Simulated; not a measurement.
# FeAsO3: a trial structure relaxed, part 2 of 2

Aim: relax FeAsO3 from this start, hexagonal perovskite (2H) type (P6_3/mmc, No. 194), and see where it ends.

DFT PBE, scalar-relativistic, plane waves, PAW. Earlier steps stand in the parts before.

### 4 Full relaxation

Contents of input.yaml:

```yaml
crystal:
  lattice:
    - [5.2215602379, 0.0, 0.0]
    - [-2.6107801189, 4.5220038134, 0.0]
    - [0.0, 0.0, 5.1148897475]
  atoms:
    - { symbol: Fe, position: [0.3333333333, 0.6666666667, 0.75], spin: 3.55 }
    - { symbol: Fe, position: [0.6666666667, 0.3333333333, 0.25], spin: 3.55 }
    - { symbol: As, position: [0.0, 0.0, 0.5] }
    - { symbol: As, position: [0.0, 0.0, 0.0] }
    - { symbol: O, position: [0.1589055446, 0.3178110891, 0.25] }
    - { symbol: O, position: [0.8410944554, 0.1589055446, 0.75] }
    - { symbol: O, position: [0.8410944554, 0.6821889109, 0.75] }
    - { symbol: O, position: [0.1589055446, 0.8410944554, 0.25] }
    - { symbol: O, position: [0.6821889109, 0.8410944554, 0.25] }
    - { symbol: O, position: [0.3178110891, 0.1589055446, 0.75] }
basis:
  ecutwfc: 420
kpoints:
  mp_grid: { grid: [12, 12, 8] }
hamiltonian:
  xc: pbe
scf:
  occupations: { method: gaussian, width: 0.1 }
output:
  forces: true
  stress: true
  eigenvalues: true
  populations: true
magnetization:
  spin_polarized: true
relax:
  adjacent_minimum: "off"
  f_tol: 0.01
  max_steps: 80
  cell: { stress_tol: 0.05 }
```

On the command line:

```bash
$ dft run input.yaml --threads 1 --pin off --max-ram 2560MiB --backend cpu --events-out ev --progress --plain --runs-dir out
```

The program printed:

```text
Warning: RAYON_NUM_THREADS=1 ignored (pool sized by the plan → 1); use --threads N
Engine: dft, aarch64-unknown-linux-gnu
Pseudopotentials: kind: paw
Pseudopotential: Fe, paw, valence charge 16, recommended cutoff 420 eV (normal), Fe.paw
Pseudopotential: As, paw, valence charge 15, recommended cutoff 420 eV (normal), As.paw
Pseudopotential: O, paw, valence charge 6, recommended cutoff 420 eV (normal), O.paw
Functional definition: PBE
  parameter kappa = 0.804
  parameter beta = 0.06672455060314922
  exchange = pbe_x(kappa = kappa, mu = beta*pi^2/3)
  correlation = pbe_c(beta = beta)
Crystal: 10 atoms, lattice volume = 120.772 Å³
Basis set: ecut = 420 eV, 2387 PW (Γ), exchange–correlation on 72×72×72 points (8 copies of the dense FFT grid, shifted against one another)
Bands: 64, of which v1, the nominal top of the filled ones, is band 49 counted from 1 (48 counted from 0)
Symmetry: 24 space group operations
Space group: P63/mmc (ITA 194), of the structure as read, at distance tolerance 4.9e-5 Å
Magnetic group: BNS 194.263 (UNI 1493), of the structure as read, at distance tolerance 4.9e-5 Å
k-points: 95 of 1152
Non-local potential: Fe, projectors of the file, l = 0: 3, l = 1: 2, l = 2: 3, l = 3: 1
Non-local potential: As, projectors of the file, l = 0: 2, l = 1: 2, l = 2: 3, l = 3: 1
Non-local potential: O, projectors of the file, l = 0: 2, l = 1: 2, l = 2: 1
PAW form: soft (Blöchl's): semilocal exchange-correlation on the pseudo side does not see the compensation charge
PAW one-centre angular grid: Fe, 590 points (default); XC on 64 Gauss nodes
PAW one-centre angular grid: As, 590 points (default); XC on 64 Gauss nodes
PAW one-centre angular grid: O, 110 points (default); XC on 64 Gauss nodes
Initial density: superposition of atomic densities (chi_scale 0.1, normalization cell, long waves kept (reshape's long-wave potential 0.05 eV rms))
Starting moments: Σ|m| = 7.1 μB on 2 of 10 sites
Initial wavefunctions: pseudopotential atomic-orbital guess
Functional: x = pbe(κ = 0.804, μ = 0.2195149727645171), c = pbe(β = 0.06672455060314922)
SCF iter   1: F=—  HF=-22068.698529 eV  |F-HF|=—  |Δ(HF+E_count)|=         —  Δρ=1.18e-1 (↑8.43e-2 ↓1.18e-1)  dr2=4.45e1  dr2_m=6.82e-1  M=6.067 μB ∫|m|=6.075 μB  β_m=0.30  ethr=3.10e-3  ⟨swp⟩=5.1  Hψ=40233  notcnv=0  defer=19
Mixer restart at iter 1: flushing history
preconditioner: auto → Kerker (q_TF=auto, 2.635 Å⁻¹)  [metal: Δε(μ)=0.000 eV  Ē_g=11.411 eV  σ=0.100 eV  W_gap=0.00  n_scr=28 (ndim 8)  ℏωp=26.6 eV  f_vac=0.000  D(μ)=22.54/eV (n_scr^D=404)]
spin=Collinear: Kerker preconditioning applied to the charge; magnetization (m = ρ↑ − ρ↓) channel mixes plain (no charge-response kernel on spin).
SCF iter   2: F=—  HF=-22066.071753 eV  |F-HF|=—  |Δ(HF+E_count)|=    2.63e0  Δρ=5.48e-2 (↑3.71e-2 ↓5.48e-2)  dr2=1.11e1  dr2_m=2.72e-1  M=6.389 μB ∫|m|=6.437 μB  β_m=0.40  ethr=3.10e-3  ⟨swp⟩=3.0  Hψ=26278  notcnv=0  defer=1371
SCF iter   3: F=—  HF=-22065.532635 eV  |F-HF|=—  |Δ(HF+E_count)|=   5.39e-1  Δρ=2.76e-2 (↑1.83e-2 ↓2.76e-2)  dr2=2.07e0  dr2_m=1.39e-1  M=6.510 μB ∫|m|=6.638 μB  β_m=0.62  ethr=3.10e-3  ⟨swp⟩=2.9  Hψ=17759  notcnv=0  defer=1351
SCF iter   4: F=—  HF=-22065.177872 eV  |F-HF|=—  |Δ(HF+E_count)|=   3.55e-1  Δρ=1.43e-2 (↑7.50e-3 ↓1.43e-2)  dr2=2.70e-1  dr2_m=2.21e-2  M=6.630 μB ∫|m|=6.864 μB  β_m=0.73  ethr=2.11e-3  ⟨swp⟩=2.6  Hψ=17552  notcnv=0  defer=1328
SCF iter   5: F=—  HF=-22065.339435 eV  |F-HF|=—  |Δ(HF+E_count)|=         —  Δρ=1.10e-2 (↑2.71e-3 ↓1.10e-2)  dr2=1.10e-1  dr2_m=3.03e-2  M=6.758 μB ∫|m|=7.017 μB  β_m=0.73  ethr=2.75e-4  ⟨swp⟩=2.2  Hψ=18011  notcnv=0  defer=1339
Mixer restart at iter 5: flushing history
SCF iter   6: F=—  HF=-22065.381589 eV  |F-HF|=—  |Δ(HF+E_count)|=   4.22e-2  Δρ=4.73e-3 (↑4.73e-3 ↓1.51e-3)  dr2=2.07e-2  dr2_m=4.48e-3  M=6.724 μB ∫|m|=6.974 μB  β_m=0.68  ethr=1.12e-4  ⟨swp⟩=2.0  Hψ=22992  notcnv=0  defer=1339
SCF iter   7: F=—  HF=-22065.366129 eV  |F-HF|=—  |Δ(HF+E_count)|=   1.55e-2  Δρ=4.37e-3 (↑9.08e-4 ↓4.37e-3)  dr2=2.72e-2  dr2_m=3.98e-3  M=6.778 μB ∫|m|=7.045 μB  β_m=0.70  ethr=2.11e-5  ⟨swp⟩=2.0  Hψ=24676  notcnv=0  defer=1346
SCF iter   8: F=—  HF=-22065.366550 eV  |F-HF|=—  |Δ(HF+E_count)|=   4.21e-4  Δρ=5.06e-4 (↑5.06e-4 ↓4.84e-4)  dr2=9.11e-4  dr2_m=7.41e-6  M=6.762 μB ∫|m|=7.024 μB  β_m=0.63  ethr=2.11e-5  ⟨swp⟩=2.0  Hψ=15940  notcnv=0  defer=1340
SCF iter   9: F=—  HF=-22065.366285 eV  |F-HF|=—  |Δ(HF+E_count)|=   2.65e-4  Δρ=3.30e-4 (↑1.86e-4 ↓3.30e-4)  dr2=1.39e-4  dr2_m=1.59e-5  M=6.758 μB ∫|m|=7.019 μB  β_m=0.77  ethr=9.30e-7  ⟨swp⟩=2.0  Hψ=19998  notcnv=0  defer=1340
SCF iter  10: F=—  HF=-22065.366396 eV  |F-HF|=—  |Δ(HF+E_count)|=   1.11e-4  Δρ=2.22e-4 (↑1.26e-4 ↓2.22e-4)  dr2=8.75e-5  dr2_m=4.84e-6  M=6.755 μB ∫|m|=7.016 μB  β_m=0.88  ethr=1.42e-7  ⟨swp⟩=2.0  Hψ=17532  notcnv=0  defer=1340
SCF iter  11: F=—  HF=-22065.366378 eV  |F-HF|=—  |Δ(HF+E_count)|=   1.79e-5  Δρ=3.43e-5 (↑3.04e-5 ↓3.43e-5)  dr2=3.56e-6  dr2_m=1.05e-7  M=6.755 μB ∫|m|=7.016 μB  β_m=0.81  ethr=8.93e-8  ⟨swp⟩=2.5  Hψ=20352  notcnv=0  defer=1340
SCF iter  12: F=—  HF=-22065.366378 eV  |F-HF|=—  |Δ(HF+E_count)|=   2.64e-7  Δρ=1.52e-5 (↑1.25e-5 ↓1.52e-5)  dr2=8.30e-7  dr2_m=1.12e-8  M=6.755 μB ∫|m|=7.016 μB  β_m=0.90  ethr=3.63e-9  ⟨swp⟩=2.0  Hψ=20006  notcnv=0  defer=1340
SCF iter  13: F=—  HF=-22065.366378 eV  |F-HF|=—  |Δ(HF+E_count)|=   1.98e-7  Δρ=3.38e-6 (↑3.05e-6 ↓3.38e-6)  dr2=5.80e-8  dr2_m=2.30e-9  M=6.755 μB ∫|m|=7.016 μB  β_m=0.95  ethr=8.47e-10  ⟨swp⟩=2.8  Hψ=19116  notcnv=0  defer=1340
SCF iter  14: F=-22065.366378 eV  HF=-22065.366378 eV  |F-HF|=4.83e-9  |Δ(HF+E_count)|=   2.58e-8  Δρ=2.13e-6 (↑9.02e-7 ↓2.13e-6)  dr2=1.26e-8  dr2_m=7.44e-10  M=6.755 μB ∫|m|=7.016 μB  ethr=5.92e-11  ⟨swp⟩=7.9  Hψ=51894  notcnv=0
SCF 1 converged in 14 iterations: F = -22065.366378 eV  dr2 = 1.26e-8
relax step   1: F+E_penalty+E_count = -22065.36637842 eV  Δ(F+E_penalty+E_count) = +0.000e0 eV  max|allowed force component| = 5.173e-3 eV/Å  Δτ_max = 0.0000 Å  P = -0.042 GPa  Ω = 120.772 Å³  (14 SCF iters, dr2 threshold 1.00e-7 eV, accepted)
Initial density: handed on by an earlier stage of this run
Starting moments: Σ|m| = 7.1 μB on 2 of 10 sites; this step starts from the density that it was given
Initial wavefunctions: pseudopotential atomic-orbital guess (no wavefunctions were taken with the density)
iter 1 solved again at ethr=1.28e-7 eV; its pass at ethr=3.10e-3 eV (dr2=1.26e-4 eV) is discarded
SCF iter   1: F=—  HF=-22065.366379 eV  |F-HF|=—  |Δ(HF+E_count)|=         —  Δρ=9.61e-7 (↑9.25e-7 ↓9.61e-7)  dr2=8.21e-9  dr2_m=8.96e-12  M=6.755 μB ∫|m|=7.016 μB  β_m=0.65  ethr=1.28e-7  ⟨swp⟩=3.0  Hψ=73729  notcnv=0
eigensolver tolerance schedule: the retry pair's looser diagonalisation over-reported the residual by 15319.80 of it (diagonalisation noise at 1.73 of the residual, at the tolerance the schedule requests for it); recorded, not acted on — ethr = c·dr2/N_el stays at c = 1.0e-1
preconditioner: auto → Kerker (q_TF=auto, 2.350 Å⁻¹)  [metal: Δε(μ)=0.004 eV  Ē_g=11.677 eV  σ=0.100 eV  W_gap=0.02  n_scr=20 (ndim 8)  ℏωp=26.6 eV  f_vac=0.009  D(μ)=8.97/eV (n_scr^D=82)]
spin=Collinear: Kerker preconditioning applied to the charge; magnetization (m = ρ↑ − ρ↓) channel mixes plain (no charge-response kernel on spin).
SCF iter   2: F=—  HF=-22065.366378 eV  |F-HF|=—  |Δ(HF+E_count)|=   5.81e-7  Δρ=5.90e-7 (↑5.90e-7 ↓5.63e-7)  dr2=2.33e-9  dr2_m=1.37e-11  M=6.755 μB ∫|m|=7.016 μB  β_m=0.65  ethr=8.38e-12  ⟨swp⟩=3.0  Hψ=27837  notcnv=0
SCF iter   3: F=—  HF=-22065.366378 eV  |F-HF|=—  |Δ(HF+E_count)|=  9.35e-10  Δρ=4.06e-7 (↑4.06e-7 ↓3.45e-7)  dr2=7.92e-10  dr2_m=2.83e-12  M=6.755 μB ∫|m|=7.016 μB  β_m=0.63  ethr=2.38e-12  ⟨swp⟩=2.6  Hψ=19257  notcnv=0
SCF iter   4: F=—  HF=-22065.366378 eV  |F-HF|=—  |Δ(HF+E_count)|=  1.96e-10  Δρ=1.32e-7 (↑1.32e-7 ↓9.71e-8)  dr2=6.71e-11  dr2_m=2.96e-12  M=6.755 μB ∫|m|=7.016 μB  β_m=0.61  ethr=1.00e-12  ⟨swp⟩=2.1  Hψ=18783  notcnv=0
SCF iter   5: F=—  HF=-22065.366378 eV  |F-HF|=—  |Δ(HF+E_count)|=    0.00e0  Δρ=5.54e-8 (↑5.23e-8 ↓5.54e-8)  dr2=1.05e-11  dr2_m=9.18e-13  M=6.755 μB ∫|m|=7.016 μB  β_m=0.81  ethr=1.00e-12  ⟨swp⟩=1.0  Hψ=12160  notcnv=0
SCF iter   6: F=—  HF=-22065.366378 eV  |F-HF|=—  |Δ(HF+E_count)|=  7.28e-12  Δρ=4.21e-8 (↑1.80e-8 ↓4.21e-8)  dr2=3.94e-12  dr2_m=6.37e-13  M=6.755 μB ∫|m|=7.016 μB  β_m=0.83  ethr=1.00e-12  ⟨swp⟩=1.0  Hψ=12160  notcnv=0
SCF iter   7: F=-22065.366378 eV  HF=-22065.366378 eV  |F-HF|=8.37e-11  |Δ(HF+E_count)|=  1.46e-11  Δρ=2.43e-7 (↑3.51e-8 ↓2.43e-7)  dr2=9.68e-11  dr2_m=1.59e-11  M=6.755 μB ∫|m|=7.016 μB  ethr=1.00e-12  ⟨swp⟩=2.0  Hψ=31061  notcnv=0
SCF 2 converged in 7 iterations: F = -22065.366378 eV  dr2 = 9.68e-11
relax step   2: F+E_penalty+E_count = -22065.36637843 eV  Δ(F+E_penalty+E_count) = -6.770e-9 eV  max|allowed force component| = 5.145e-3 eV/Å  Δτ_max = 0.0000 Å  P = -0.042 GPa  Ω = 120.772 Å³  stress off target by 4.82e-2 GPa  SCF on the basis re-selected at this cell (its energy is not comparable with the rows above)  (7 SCF iters)
basis re-selected at this cell: Δ(F+E_penalty+E_count) = -6.770e-9 eV, ΔP = +0.000 GPa vs the last step (what re-selecting the basis moved, of the pressure what is left beyond the Pulay correction that the steps carried, after the strain that the cell walked since its last selection, with what the two solves' SCF thresholds leave and, on support functions, any second-order correction that the steps lacked; it is no measure of the basis error at this ecutwfc). This SCF's stress stands 4.82e-2 GPa from its target on what of the cell is left free (relax.cell.stress_tol is 5.00e-2 GPa) and its largest allowed force component is 5.14e-3 eV/Å (relax.f_tol is 1.00e-2 eV/Å): within both
SCF converged after 7 iterations
Magnetization: 6.7551 μB (52.3775 up, 45.6225 down)
Absolute magnetization: 7.0128 μB (∫|ρ↑−ρ↓|, with the PAW one-centre terms)
Spin contamination: 0.1685 ħ² per cell (⟨S²⟩ above its minimum at these occupations)
Per-site moments (μB) at R_I (Å): [(3.227787940667506, 1.0773359482045801), (3.2277879406675063, 1.0773359482045806), (-0.021450425404101255, 0.7935143768322166), (-0.021450425404101237, 0.7935143768322163), (0.01389601323159258, 0.7935143768322169), (0.013896013231593403, 0.7935143768322165), (0.013896013231591984, 0.7935143768322163), (0.013896013231593538, 0.7935143768322167), (0.01389601323159377, 0.7935143768322168), (0.013896013231593526, 0.7935143768322166)]
Free energy (F): -22065.366378 eV
Harris-Foulkes:  -22065.366378 eV  (|F-HF|=8.37e-11)
Internal energy: -22065.321507 eV  (E = F + TS)
E sigma→0 (E₀):  -22065.343943 eV
Entropy (-TS):   -0.044871 eV (-4.487 meV/atom)
Fermi energy:    10.627979 eV
--- Per-component energies (eV) ---
  E_band       = -1212.262540
  E_kinetic    = 1937.884312
  E_local      = -11287.817135  (includes V_loc(G=0)·N_el)
  E_nonlocal   = -570.473901
  E_hartree    = 5054.497711
  E_xc         = -823.483023
  E_vxc        = -1009.464462  (∫ρ·V_xc dr)
  E_paw        = -7377.735125  (= ΣΔE_a)
  E_vpaw       = -391.401828  (= ΣTr[D̂ρ^β])
  E_aug_tail   = 0.015498  (compensation charges beyond the density's cutoff)
  E_ewald      = -8998.209844
  E_smearing   = -0.044871  (= −TS)
  E_closure    = -0.000000  (closes the sum)
  Σ components = -22065.366378   (vs F -22065.366378, Δ=0.00e0)
--- Forces (eV/Å), atoms counted from 1 ---
  atom   1  Fe    -0.00000000    -0.00000000     0.00000000
  atom   2  Fe     0.00000000     0.00000000     0.00000000
  atom   3  As    -0.00000000     0.00000000     0.00000000
  atom   4  As    -0.00000000     0.00000000     0.00000000
  atom   5  O     -0.00000000    -0.00514457     0.00000000
  atom   6  O      0.00445533    -0.00257229     0.00000000
  atom   7  O      0.00000000     0.00514457     0.00000000
  atom   8  O     -0.00445533     0.00257229     0.00000000
  atom   9  O      0.00445533     0.00257229     0.00000000
  atom  10  O     -0.00445533    -0.00257229     0.00000000
  max |Σ_I F_I| component: 9.54e-18 eV/Å
--- Stress (GPa, compression-positive) ---
       -0.048168      -0.000000       0.000000
        0.000000      -0.048168       0.000000
        0.000000       0.000000      -0.028585
  P = ⅓ Tr σ = -0.0416 GPa (-0.416 kbar)
--- Band table (eV; the first three rows and the last of 190) ---
  k-point 0 ↑: bands = ["-78.3237", "-78.3236", "-44.7920", "-44.7920", "-44.7915", "-44.7915", "-43.6887", "-43.6879", "-28.0361", "-27.9958", "-27.9958", "-27.9144", "-27.9144", "-27.9113", "-27.9113", "-27.8953", "-27.8953", "-27.8578", "-12.5377", "-10.5475", "-9.3402", "-9.3402", "-8.4214", "-8.4214", "-2.7453", "-0.5466", "1.5449", "2.7920", "2.7920", "4.0454", "4.0454", "4.1829", "4.1829", "5.2411", "6.0187", "6.0187", "7.0522", "7.0522", "7.2772", "7.2772", "7.4330", "7.6201", "7.6201", "7.6997", "7.6997", "7.7396", "7.9019", "7.9779", "8.3932", "8.3932", "8.5622", "8.5622", "8.7353", "10.3932", "11.7116", "12.6217", "15.0618", "15.0618", "16.3644", "16.4308", "16.7483", "16.8650", "16.8650", "18.0615"]
  k-point 1 ↑: bands = ["-78.3236", "-78.3235", "-44.7919", "-44.7919", "-44.7915", "-44.7915", "-43.6887", "-43.6880", "-28.0293", "-27.9925", "-27.9925", "-27.9167", "-27.9167", "-27.9109", "-27.9109", "-27.8967", "-27.8967", "-27.8646", "-12.4816", "-10.6560", "-9.3082", "-9.3082", "-8.4599", "-8.4599", "-2.5654", "-0.5481", "1.5624", "2.7771", "2.7771", "3.9209", "3.9209", "4.3366", "4.3366", "4.8187", "6.0950", "6.0950", "7.0644", "7.0644", "7.2743", "7.2743", "7.4526", "7.6125", "7.6125", "7.6832", "7.6832", "7.8164", "7.8802", "7.9560", "8.3536", "8.3536", "8.5569", "8.5569", "9.0688", "10.2469", "12.0353", "12.2828", "15.0679", "15.0679", "15.7119", "16.6335", "16.6335", "17.0491", "17.0562", "18.2373"]
  k-point 2 ↑: bands = ["-78.3236", "-78.3236", "-44.7919", "-44.7919", "-44.7916", "-44.7916", "-43.6886", "-43.6881", "-28.0100", "-27.9832", "-27.9832", "-27.9243", "-27.9243", "-27.9097", "-27.9097", "-27.8997", "-27.8997", "-27.8839", "-12.3163", "-10.9418", "-9.2161", "-9.2161", "-8.5678", "-8.5678", "-2.0902", "-0.5720", "1.6342", "2.7806", "2.7806", "3.6349", "3.6349", "3.9348", "4.7290", "4.7290", "6.1927", "6.1927", "7.0968", "7.0968", "7.2619", "7.2619", "7.5091", "7.5958", "7.5958", "7.6455", "7.6455", "7.8354", "7.8625", "7.8941", "8.2799", "8.2799", "8.5294", "8.5294", "9.8849", "10.0888", "11.5787", "12.5512", "15.1023", "15.1023", "15.2273", "16.1881", "16.1881", "17.5996", "17.6039", "18.5228"]
  k-point 94 ↓: bands = ["-74.6841", "-74.6841", "-40.9478", "-40.9478", "-40.9478", "-40.9478", "-40.6844", "-40.6844", "-27.9638", "-27.9638", "-27.9638", "-27.9638", "-27.9586", "-27.9586", "-27.9187", "-27.9187", "-27.9187", "-27.9187", "-11.5580", "-11.5580", "-9.1638", "-9.1638", "-8.9085", "-8.9085", "-0.6048", "-0.6048", "2.9202", "2.9202", "3.0617", "3.0617", "3.1775", "3.1775", "5.4343", "5.4343", "5.7913", "5.7913", "6.5786", "6.5786", "6.6319", "6.6319", "6.7216", "6.7216", "10.5819", "10.5819", "10.5875", "10.5875", "11.3328", "11.3328", "11.4495", "11.4495", "11.8415", "11.8415", "11.9090", "11.9090", "14.1810", "14.1810", "14.2534", "14.2534", "15.7204", "15.7204", "17.0358", "17.0358", "18.4626", "18.4626"]
--- Relaxed structure (1 steps of the walk, 1 accepted, 1 SCFs on fresh bases) ---
  F+E_penalty+E_count = -22065.36637843 eV   max|allowed force component| = 5.145e-3 eV/Å   (the final SCF, on the basis selected at the relaxed cell)
  cell:  # Å, volume = 120.7723 Å³
    - [5.221560237893004, -2.8867542010873883e-11, 0.0]
    - [-2.610780118921502, 4.5220038134204925, 0.0]
    - [0.0, 0.0, 5.1148897475]
  atoms:
    - { symbol: Fe, position: [0.3333333333333333, 0.6666666666666669, 0.7500000000000001] }
    - { symbol: Fe, position: [0.6666666666666667, 0.33333333333333337, 0.25000000000000006] }
    - { symbol: As, position: [0.0, 0.0, 0.5000000000000001] }
    - { symbol: As, position: [0.0, 0.0, 0.0] }
    - { symbol: O, position: [0.15890554456666667, 0.31781108913333334, 0.25000000000000006] }
    - { symbol: O, position: [0.8410944554333335, 0.1589055445666667, 0.7500000000000001] }
    - { symbol: O, position: [0.8410944554333335, 0.6821889108666669, 0.7500000000000001] }
    - { symbol: O, position: [0.15890554456666672, 0.8410944554333335, 0.25000000000000006] }
    - { symbol: O, position: [0.6821889108666668, 0.8410944554333334, 0.25000000000000006] }
    - { symbol: O, position: [0.31781108913333334, 0.1589055445666667, 0.7500000000000001] }
--- Löwdin populations: 10 sites ---
  site symbol       q [e]    m [muB]
     0     Fe     15.0520     3.3787
     1     Fe     15.0520     3.3787
     2     As     13.4192    -0.0418
     3     As     13.4192    -0.0418
     4      O      6.7399     0.0169
     5      O      6.7399     0.0169
     6      O      6.7399     0.0169
     7      O      6.7399     0.0169
     8      O      6.7399     0.0169
     9      O      6.7399     0.0169
  spilling = 0.006305 (of n_electrons = 98.000000)
```

Run time: 4.9 min. Hardware: 1 thread of Arm Neoverse V1, shared host; peak memory 1.1 GiB.

Relaxation path:

```csv
step,E - E(step 1) (eV/cell),largest force component (eV/Å),pressure (GPa),volume (Å³)
1,0.0000,0.0052,-0.04,120.77
2,0.0000,0.0051,-0.04,120.77
```

Step 1 is the start. Step 2 repeats the geometry before it on a plane-wave basis chosen anew for that cell, so its energy need not be comparable with the rows above.

|  | before | after | change |
| --- | --- | --- | --- |
| a (Å) | 5.222 | 5.222 | 0.0 % |
| b (Å) | 5.222 | 5.222 | 0.0 % |
| c (Å) | 5.115 | 5.115 | 0.0 % |
| volume (Å³/atom) | 12.08 | 12.08 | 0.0 % |
| shortest distance (Å) | 1.924 | 1.924 | 0.0 % |
| space group (0.01 Å) | P6_3/mmc | P6_3/mmc | same |

The run keeps the 24 symmetry operations of the start, so it could not have lowered the symmetry.

By site:

```csv
atom,moment in the atom's sphere (μB),Löwdin electrons
Fe1,3.23,15.05
Fe2,3.23,15.05
As3,-0.02,13.42
As4,-0.02,13.42
O5,0.01,6.74
O6,0.01,6.74
O7,0.01,6.74
O8,0.01,6.74
O9,0.01,6.74
O10,0.01,6.74
```

The Löwdin counts miss 0.62 of the 98 electrons, which the atomic orbitals do not span, so they are no charges.

### 5 Results

The summary covers parts 1 to 2. Changes of volume or cell count from the first structure of part 1.

Formation energies count from the elements, computed with the same settings in runs not shown here.

```
                          quantity                                                                       value
                              cell  a = 5.222 Å, b = 5.222 Å, c = 5.115 Å, α = 90.00°, β = 90.00°, γ = 120.00°
                       space group                                                          P6_3/mmc (No. 194)
                            volume                                                               12.08 Å³/atom
                   gap on the mesh                                                                none (metal)
formation energy from the elements                                                              -0.229 eV/atom
                    largest moment                                                                     3.23 μB
```

The space group stayed P6_3/mmc, and from the first guess the volume went from 11.04 to 12.08 Å³/atom. With -0.23 eV/atom it lies under the elements, which doesn't yet make it stable against other compounds of them.

No U or exact exchange acts on the open 3d shell; in such an oxide or halide a metallic result can be the functional's failure.
